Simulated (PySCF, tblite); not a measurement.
# C4H12BClP2: geometry, infrared bands and NMR shifts

Aim: predict the infrared bands and NMR shifts of C4H12BClP2 (`C=C(CC)[B@-](P)([PH3+])Cl`).

Programs: tblite 0.8.0 and PySCF 2.14.0, with density-fitted response routines of our own. Each step states its level of theory. These are calculated values for one molecule in the gas phase, unless marked as measured. Atoms are numbered from 0 throughout.

## (1) The molecule as given

20 atoms, charge 0, multiplicity 1; geometry from: force field or distance geometry start.

Bonds of the start (Å): C0–C1 1.33, C1–C2 1.50, C2–C3 1.49, C1–B4 1.57, B4–P5 1.95, B4–P6 1.88, B4–Cl7 1.84, C0–H8 1.08, C0–H9 1.09, C2–H10 1.11, C2–H11 1.13, C3–H12 1.12, C3–H13 1.12, C3–H14 1.12, P5–H15 1.47, P5–H16 1.46, P6–H17 1.40, P6–H18 1.41, P6–H19 1.42.

## (2) Optimising the geometry with GFN2-xTB

Job settings and geometry (Å):

```
{"job": {"kind": "relax", "xc": "GFN2-xTB", "basis": "xTB"}, "charge": 0, "multiplicity": 1}
C      0.758300     1.169400     1.063900
C      0.350700     0.130800     0.331600
C      1.316800    -0.774900    -0.373500
C      2.744700    -0.393100    -0.226900
B     -1.190700    -0.152700     0.265400
P     -1.573500    -1.487300    -1.107900
P     -2.194500     1.392000    -0.131300
Cl    -1.751600    -0.800900     1.894300
H      1.799100     1.448900     1.188900
H      0.021000     1.795000     1.573100
H      1.056000    -0.816200    -1.454900
H      1.131500    -1.805900     0.041400
H      3.334000    -0.958500    -0.989300
H      2.935700     0.701100    -0.333300
H      3.099300    -0.764000     0.766900
H     -3.021200    -1.397500    -1.317400
H     -1.331400    -2.784100    -0.476300
H     -1.413400     2.555900    -0.220400
H     -2.895400     1.288600    -1.349100
H     -3.180700     1.664100     0.851700
```

The run is started by

```bash
> OMP_NUM_THREADS=1 python probes_run.py task.json out
```

The driver reads the jobs from task.json and runs them one after another.

What it wrote:

```text
step      E/eV     max force
  0    -692.36845    1.894
  1    -692.60139    1.303
  2    -692.81985    1.134
  3    -692.94551    1.262
  4    -693.03252    0.592
  5    -693.06232    0.370
  6    -693.07759    0.299
  7    -693.09107    0.335
  8    -693.10250    0.297
  9    -693.11121    0.200
 10    -693.11893    0.194
 11    -693.12872    0.254
 12    -693.14035    0.251
 13    -693.15013    0.204
 14    -693.15592    0.147
 15    -693.15962    0.125
 16    -693.16261    0.123
 17    -693.16549    0.121
 18    -693.16843    0.122
 19    -693.17122    0.099
 20    -693.17382    0.110
 21    -693.17613    0.094
 22    -693.17817    0.099
 23    -693.18009    0.096
 24    -693.18194    0.103
 25    -693.18372    0.104
 26    -693.18541    0.089
 27    -693.18699    0.094
 28    -693.18853    0.082
 29    -693.19008    0.100
 30    -693.19162    0.090
 31    -693.19304    0.098
 32    -693.19425    0.071
 33    -693.19521    0.072
 34    -693.19598    0.054
 35    -693.19668    0.066
 36    -693.19732    0.056
 37    -693.19784    0.049
 38    -693.19826    0.049
 39    -693.19866    0.063
 40    -693.19910    0.078
 41    -693.19952    0.064
 42    -693.19984    0.033
 43    -693.20004    0.032
 44    -693.20021    0.033
 45    -693.20041    0.046
 46    -693.20065    0.050
 47    -693.20093    0.045
 48    -693.20124    0.041
 49    -693.20159    0.050
 50    -693.20196    0.052
 51    -693.20230    0.063
 52    -693.20266    0.059
 53    -693.20312    0.046
 54    -693.20356    0.049
 55    -693.20400    0.060
 56    -693.20446    0.066
 57    -693.20495    0.061
 58    -693.20542    0.047
 59    -693.20583    0.050
 60    -693.20619    0.051
 61    -693.20659    0.051
 62    -693.20706    0.058
 63    -693.20754    0.051
 64    -693.20790    0.046
 65    -693.20817    0.048
 66    -693.20848    0.056
 67    -693.20888    0.066
 68    -693.20930    0.057
 69    -693.20966    0.048
 70    -693.20998    0.055
 71    -693.21037    0.058
 72    -693.21117    0.085
 73    -693.21206    0.080
 74    -693.21301    0.080
 75    -693.21394    0.069
 76    -693.21506    0.082
 77    -693.21648    0.111
 78    -693.21781    0.101
 79    -693.21945    0.104
 80    -693.22103    0.101
 81    -693.22462    0.154
 82    -693.22772    0.194
 83    -693.23429    0.208
 84    -693.23935    0.160
 85    -693.23951    0.370
 86    -693.24077    0.317
 87    -693.24970    0.132
 88    -693.25298    0.147
 89    -693.25925    0.437
 90    -693.26726    0.159
 91    -693.27263    0.126
 92    -693.28444    0.243
 93    -693.29123    0.163
 94    -693.29793    0.145
 95    -693.30276    0.137
 96    -693.30524    0.128
 97    -693.30785    0.132
 98    -693.31156    0.134
 99    -693.31512    0.137
100    -693.31736    0.122
101    -693.31919    0.112
102    -693.32078    0.088
103    -693.32263    0.119
104    -693.32423    0.128
105    -693.32632    0.100
106    -693.32782    0.082
107    -693.32919    0.076
108    -693.33052    0.086
109    -693.33186    0.079
110    -693.33307    0.085
111    -693.33415    0.068
112    -693.33511    0.070
113    -693.33610    0.064
114    -693.33696    0.067
115    -693.33761    0.060
116    -693.33811    0.057
117    -693.33854    0.051
118    -693.33891    0.044
119    -693.33931    0.041
120    -693.33977    0.049
121    -693.34027    0.055
122    -693.34073    0.040
123    -693.34102    0.036
124    -693.34127    0.043
125    -693.34155    0.048
126    -693.34185    0.038
127    -693.34217    0.035
128    -693.34249    0.036
129    -693.34287    0.042
130    -693.34330    0.051
131    -693.34374    0.048
132    -693.34411    0.047
133    -693.34445    0.043
134    -693.34488    0.061
135    -693.34550    0.075
136    -693.34631    0.071
137    -693.34720    0.065
138    -693.34800    0.061
139    -693.34869    0.068
140    -693.34936    0.057
141    -693.34999    0.058
142    -693.35052    0.056
143    -693.35102    0.057
144    -693.35154    0.066
145    -693.35212    0.046
146    -693.35271    0.055
147    -693.35333    0.058
148    -693.35410    0.061
149    -693.35508    0.074
150    -693.35641    0.097
151    -693.35792    0.097
152    -693.35957    0.076
153    -693.36108    0.085
154    -693.36239    0.070
155    -693.36317    0.068
156    -693.36414    0.070
157    -693.36506    0.080
158    -693.36611    0.078
159    -693.36721    0.059
160    -693.36853    0.067
161    -693.36991    0.079
162    -693.37131    0.085
163    -693.37237    0.082
164    -693.37317    0.075
165    -693.37374    0.067
166    -693.37424    0.052
167    -693.37470    0.053
168    -693.37517    0.053
169    -693.37589    0.063
170    -693.37652    0.072
171    -693.37714    0.082
172    -693.37782    0.059
173    -693.37841    0.054
174    -693.37893    0.037
175    -693.37910    0.036
176    -693.37930    0.028
177    -693.37945    0.029
178    -693.37959    0.025
179    -693.37972    0.025
180    -693.37987    0.027
181    -693.38003    0.025
182    -693.38018    0.026
183    -693.38028    0.028
184    -693.38035    0.020
185    -693.38040    0.014
186    -693.38046    0.013
187    -693.38050    0.014
188    -693.38053    0.017
189    -693.38058    0.017
190    -693.38064    0.016
191    -693.38074    0.021
192    -693.38085    0.023
193    -693.38095    0.022
194    -693.38103    0.018
195    -693.38112    0.020
196    -693.38122    0.030
197    -693.38133    0.033
198    -693.38142    0.024
199    -693.38149    0.017
200    -693.38153    0.011
201    -693.38156    0.013
202    -693.38158    0.011
203    -693.38160    0.008
```

Step by step: (not every step is listed)

```
step  energy from step 0 (eV)  largest force (eV/Å)
   0                   0.0000                1.8935
   1                  -0.2329                1.3027
   2                  -0.4514                1.1335
   3                  -0.5771                1.2621
   4                  -0.6641                0.5917
   5                  -0.6939                0.3705
   6                  -0.7091                0.2985
   7                  -0.7226                0.3352
   8                  -0.7340                0.2967
  27                  -0.8185                0.0945
  46                  -0.8322                0.0497
  65                  -0.8397                0.0477
  84                  -0.8709                0.1598
 103                  -0.9542                0.1189
 122                  -0.9723                0.0399
 141                  -0.9815                0.0577
 160                  -1.0001                0.0668
 179                  -1.0113                0.0252
 198                  -1.0130                0.0244
 199                  -1.0130                0.0169
 200                  -1.0131                0.0114
 201                  -1.0131                0.0127
 202                  -1.0131                0.0114
 203                  -1.0131                0.0081
```

Close pairs (by a distance rule), those that changed most:

```
  bond  before (Å)  after (Å)  change (Å)
P5–H16       1.463      1.382      -0.081
P5–H15       1.466      1.389      -0.076
 B4–P6       1.884      1.941      +0.056
B4–Cl7       1.841      1.889      +0.049
P6–H19       1.419      1.374      -0.044
 C2–C3       1.485      1.522      +0.037
C2–H11       1.127      1.094      -0.033
P6–H18       1.409      1.378      -0.031
```

The end geometry stands in the next job.

## (3) Harmonic vibrations with GFN2-xTB

Job settings and geometry (Å):

```
{"job": {"kind": "ir", "xc": "GFN2-xTB", "basis": "xTB"}, "charge": 0, "multiplicity": 1}
C      0.792014     1.439116     0.346757
C      0.400759     0.199129     0.076578
C      1.371048    -0.944093    -0.085823
C      2.829335    -0.636784     0.223604
B     -1.135289    -0.173127    -0.114990
P     -1.640774    -0.919655    -1.876405
P     -2.308084     1.307620     0.329907
Cl    -1.853010    -1.144089     1.338250
H      1.820515     1.728526     0.477617
H      0.066444     2.242755     0.442960
H      1.284965    -1.295627    -1.120875
H      1.029971    -1.763726     0.553510
H      3.427258    -1.537672     0.105226
H      3.217960     0.120363    -0.453017
H      2.938860    -0.285654     1.247110
H     -2.898139    -1.362114    -1.484299
H     -1.082363    -2.165810    -1.665509
H     -2.447979     2.541888    -0.305775
H     -3.632765     0.928618     0.330426
H     -2.185874     1.731015     1.631712
```

What it wrote:

```text
mode    cm-1     km/mol
  1      36.2      0.65
  2      62.3      0.23
  3      99.3      3.84
  4     118.8      9.64
  5     133.9      3.54
  6     156.1     22.01
  7     170.2      4.08
  8     180.9      1.25
  9     264.5      2.51
 10     271.7      2.67
 11     290.9      1.66
 12     326.0      0.90
 13     342.3      5.42
 14     431.0      5.26
 15     459.9      4.36
 16     482.9     14.17
 17     540.2     22.26
 18     556.8      1.02
 19     641.5      7.02
 20     701.4     12.77
 21     758.8     10.75
 22     784.9     25.14
 23     822.1      9.28
 24     863.2      8.25
 25     883.7     20.75
 26     948.6      6.59
 27    1022.1    102.88
 28    1054.0      3.21
 29    1071.1     34.77
 30    1084.6      9.64
 31    1086.3      9.37
 32    1088.4      5.97
 33    1143.6      8.64
 34    1179.7      4.01
 35    1250.6      0.76
 36    1345.4      0.78
 37    1403.2      3.74
 38    1418.6      2.08
 39    1463.0      3.06
 40    1505.1      2.37
 41    1512.3      1.84
 42    1681.8      4.95
 43    2262.7    241.67
 44    2291.2    128.84
 45    2387.5    103.64
 46    2420.2     87.26
 47    2444.0    104.15
 48    2918.7     33.10
 49    2957.3     29.68
 50    2975.3    112.03
 51    3031.9     34.49
 52    3036.1     38.07
 53    3040.3     25.98
 54    3116.2     31.78
```

The strongest bands and the atoms that carry them (share of the mass-weighted mode):

```
cm⁻¹  km/mol                         atoms
1022   102.9  H19 35 %, H18 30 %, H17 23 %
2263   241.7                      H17 96 %
2291   128.8            H15 81 %, H16 15 %
2388   103.6            H16 81 %, H15 15 %
2420    87.3                      H18 87 %
2444   104.2                      H19 87 %
2975   112.0                       H9 92 %
3036    38.1            H14 59 %, H13 27 %
```

## (4) Nuclear shieldings: PBE0/pcSseg-1

The job, as its differences from that of step 3:

```diff
@@ -1,2 +1,2 @@
-{"job": {"kind": "ir", "xc": "GFN2-xTB", "basis": "xTB"}, "charge": 0, "multiplicity": 1}
+{"job": {"kind": "nmr", "xc": "PBE0", "basis": "pcSseg-1"}, "charge": 0, "multiplicity": 1}
 C      0.792014     1.439116     0.346757
```

Level: GIAO PBE0/pcSseg-1 NMR shielding, non-relativistic, gas phase.

What it wrote:

```text
coarse grid: 17744 points
cycle   1  E = -1326.5781506943  dE =  7.789e-01  |g| = 4.542e-01  |ddm| = 4.027e+00
cycle   2  E = -1326.5667363091  dE =  1.141e-02  |g| = 5.147e-01  |ddm| = 1.467e+00
cycle   3  E = -1326.6412364644  dE = -7.450e-02  |g| = 7.933e-02  |ddm| = 8.441e-01
cycle   4  E = -1326.6422988064  dE = -1.062e-03  |g| = 4.768e-02  |ddm| = 1.291e-01
cycle   5  E = -1326.6428488597  dE = -5.501e-04  |g| = 8.458e-03  |ddm| = 4.998e-02
cycle   6  E = -1326.6428692103  dE = -2.035e-05  |g| = 2.504e-03  |ddm| = 1.622e-02
cycle   7  E = -1326.6428706374  dE = -1.427e-06  |g| = 4.536e-04  |ddm| = 3.486e-03
final grid: 156104 points
cycle   8  E = -1326.6904733043  dE = -5.766e-05  |g| = 8.355e-03  |ddm| = 4.270e-02
cycle   9  E = -1326.6904652662  dE =  8.038e-06  |g| = 9.735e-03  |ddm| = 2.168e-02
cycle  10  E = -1326.6904912923  dE = -2.603e-05  |g| = 1.541e-03  |ddm| = 1.358e-02
cycle  11  E = -1326.6904918394  dE = -5.471e-07  |g| = 5.056e-04  |ddm| = 2.153e-03
cycle  12  E = -1326.6904919028  dE = -6.343e-08  |g| = 7.870e-05  |ddm| = 5.174e-04
cycle  13  E = -1326.6904919042  dE = -1.441e-09  |g| = 2.899e-05  |ddm| = 1.461e-04
cycle  14  E = -1326.6904919045  dE = -2.208e-10  |g| = 7.998e-06  |ddm| = 5.189e-05
converged SCF energy = -1326.6904919045

GIAO shielding tensors (ppm)
atom      isotropic    diamagn.    paramagn.     s11        s22        s33       span
  0 C       68.398     255.085    -186.687    -28.935     87.120    147.008    175.944
  1 C       19.337     259.292    -239.955    -99.911    -15.438    173.360    273.271
  2 C      157.246     247.741     -90.495    144.569    158.511    168.658     24.089
  3 C      174.513     246.136     -71.623    167.099    172.257    184.182     17.083
  4 B      111.561     180.604     -69.043     93.888    114.553    126.242     32.354
  5 P      531.227     966.488    -435.261    454.066    546.305    593.310    139.244
  6 P      480.944     967.741    -486.797    434.965    457.139    550.727    115.762
  7 Cl     816.513    1149.824    -333.312    740.156    802.449    906.933    166.776
  8 H       26.617      32.943      -6.326     23.719     25.504     30.627      6.908
  9 H       26.900      33.998      -7.098     23.990     25.321     31.391      7.401
 10 H       29.647      31.471      -1.824     22.719     31.730     34.492     11.773
 11 H       29.142      31.458      -2.316     22.875     31.244     33.308     10.433
 12 H       30.406      27.118       3.288     25.285     28.174     37.761     12.476
 13 H       30.562      29.701       0.861     26.273     28.602     36.810     10.537
 14 H       30.710      29.766       0.944     26.411     28.845     36.872     10.461
 15 H       30.321      31.427      -1.107     25.580     28.818     36.564     10.984
 16 H       29.613      30.237      -0.624     25.016     28.515     35.309     10.292
 17 H       27.164      29.282      -2.118     22.239     22.754     36.500     14.261
 18 H       27.791      30.376      -2.585     23.752     25.604     34.018     10.266
 19 H       27.705      30.817      -3.112     24.252     25.003     33.860      9.608
```

It took 1.8 min on 1 thread of Arm Neoverse N1, shared host; peak memory 1.1 GiB.

The references, computed at this level on geometries of the same kind, shield at (ppm): 1H TMS 31.72, 13C TMS 186.9, 31P H3PO4 318.4, 11B BF3·OEt2 100.1, 35Cl HCl 950. Their shielding less the atom's gives the shift. The references are single molecules in the gas phase, so shifts against H2O, NH3, PH3, H3PO4 or CFCl3 are not on the usual liquid scales and can be off by tens of ppm. Atoms listed in one row are averaged.

```
        atoms                           environment  σ (ppm)  δ (ppm)  δ scaled to CDCl3
           C1       fully substituted alkene carbon     19.3    167.6              161.7
           C0                  terminal =CH2 carbon     68.4    118.5              113.8
           C2                       allylic sp3 CH2    157.2     29.7               27.1
           C3                         methyl carbon    174.5     12.4               10.2
           H8    hydrogen on a terminal =CH2 carbon    26.62     5.10               4.91
           H9    hydrogen on a terminal =CH2 carbon    26.90     4.82               4.65
H17, H18, H19  hydrogen on a phosphorus bonded to B    27.55     4.16                  –
          H11        hydrogen on an allylic sp3 CH2    29.14     2.57               2.53
          H10        hydrogen on an allylic sp3 CH2    29.65     2.07               2.06
     H15, H16  hydrogen on a phosphorus bonded to B    29.97     1.75                  –
H12, H13, H14           hydrogen on a methyl carbon    30.56     1.16               1.20
           B4            boron bonded to C, Cl, 2 P    111.6    -11.5                  –
           P6           phosphorus bonded to B, 3 H    480.9   -162.6                  –
           P5           phosphorus bonded to B, 2 H    531.2   -212.9                  –
          Cl7                  chlorine bonded to B      817      133                  –
```

The scaled column applies a straight-line fit of computed shieldings to shifts measured in CDCl3, with any fitted terms for Cl, Br or S neighbours (root-mean-square error 0.16 ppm for H, 1.9 ppm for C).

Charges from the same density, by scheme (e):

```
atoms  Mulliken    IAO  Hirshfeld  ESP fit
   C0     -0.13  -0.34      -0.12    -0.56
   C1     -0.39  -0.07      -0.07     0.18
   C2     -0.22  -0.25      -0.07     0.03
   C3     -0.26  -0.42      -0.12    -0.41
   B4     -0.05  -0.25      -0.01    -0.16
   P5     -0.02   0.01      -0.05    -0.43
   P6      0.09   0.57       0.29     0.53
  Cl7     -0.27  -0.24      -0.14    -0.27
```

Mayer bond orders: C0–C1 1.96, C1–C2 1.04, C2–C3 1.09, C1–B4 0.91, B4–P5 1.04, B4–P6 0.77, B4–Cl7 0.83.

Orbitals, density, ELF and potential are computed afterwards from the orbital file.

Frontier orbitals at PBE0/pcSseg-1, with the share of their density that lies nearest to each atom:

```
orbital  energy (eV)                      lies on
   HOMO        -6.68   P5 55 %; Cl7 17 %; B4 10 %
   LUMO        -0.12  P6 23 %; H19 19 %; H18 15 %
```

ELF in a plane through or near 7 of the atoms.

Ten even steps from ' ' (0.00) to '@' (1.00):
```
                                                        
                                                        
                                                        
                                                        
                  ..--::  ..--==                        
                  ==@@%%==++%%%%..  ..::..              
                  ::%%%%****%%##  ::****==..            
            ::++::  ..==####++....++::::..--::..        
          ..++##**::  ::####++::++##--++::@@@@%%--      
        ::==++##::##++##--::%%%%++@@##::**@@@@@@##      
      --%%@@@@::++@@::**%%**@@==++++##++##@@@@@@**      
      ##@@@@@@##++++::::==::++....==--    ::==--        
      --@@@@@@::..==##**..  ..++##++::..                
          --..    ::----    ..------**%%%%==            
                          --%%@@++--%%@@@@%%..          
                          %%@@@@**..++@@@@++            
                          ++%%@@--    ::::              
                              ..                        
                                                        
                                                        
```
The map spans 12.7 Å across and 10.9 Å up, centred on the molecule. Atoms in the plane (x, y in Å): C1 (-0.3, 0.3), C2 (-1.5, -0.6), C3 (-2.9, 0.1), B4 (1.1, -0.4), P6 (2.5, 0.8), H12 (-3.7, -0.6), H18 (3.7, 0.3).

On the surface of density 0.002 e/bohr³ the electrostatic potential runs from -1.14 V near P5 to 1.71 V near H17.

## (5) What came out

| quantity | value |
| --- | --- |
| strongest single infrared mode (GFN2-xTB) | 2263 cm⁻¹, 242 km/mol |
| zero-point energy (GFN2-xTB) | 92.2 kcal/mol |
| 13C shifts against TMS (PBE0/pcSseg-1) | 167.6, 118.5, 29.7, 12.4 ppm |
| 1H shifts against TMS (PBE0/pcSseg-1, means over atoms taken as alike) | 5.10, 4.82, 4.16, 2.57, 2.07, 1.75, 1.16 ppm |
| 11B shifts against BF3·OEt2 (PBE0/pcSseg-1) | -11.5 ppm |
| 31P shifts against H3PO4 (PBE0/pcSseg-1) | -162.6, -212.9 ppm |
| 35Cl shifts against HCl (PBE0/pcSseg-1) | 133 ppm |
| surface potential, least and greatest | -1.14 V and 1.71 V |

Over 203 steps the energy fell by 1.013 eV; of the close pairs, P5–H16 changed most, 1.463 to 1.382 Å. No mode is imaginary among the 54: a minimum at this level. The strongest single mode, at 2263 cm⁻¹, moves mainly H17. Unscaled tight-binding wavenumbers are off by several per cent, some by more. Its intensities can rank the bands wrongly. At PBE0/pcSseg-1: Shielding is most anisotropic at C1 (span 273 ppm, paramagnetic term -240 ppm).
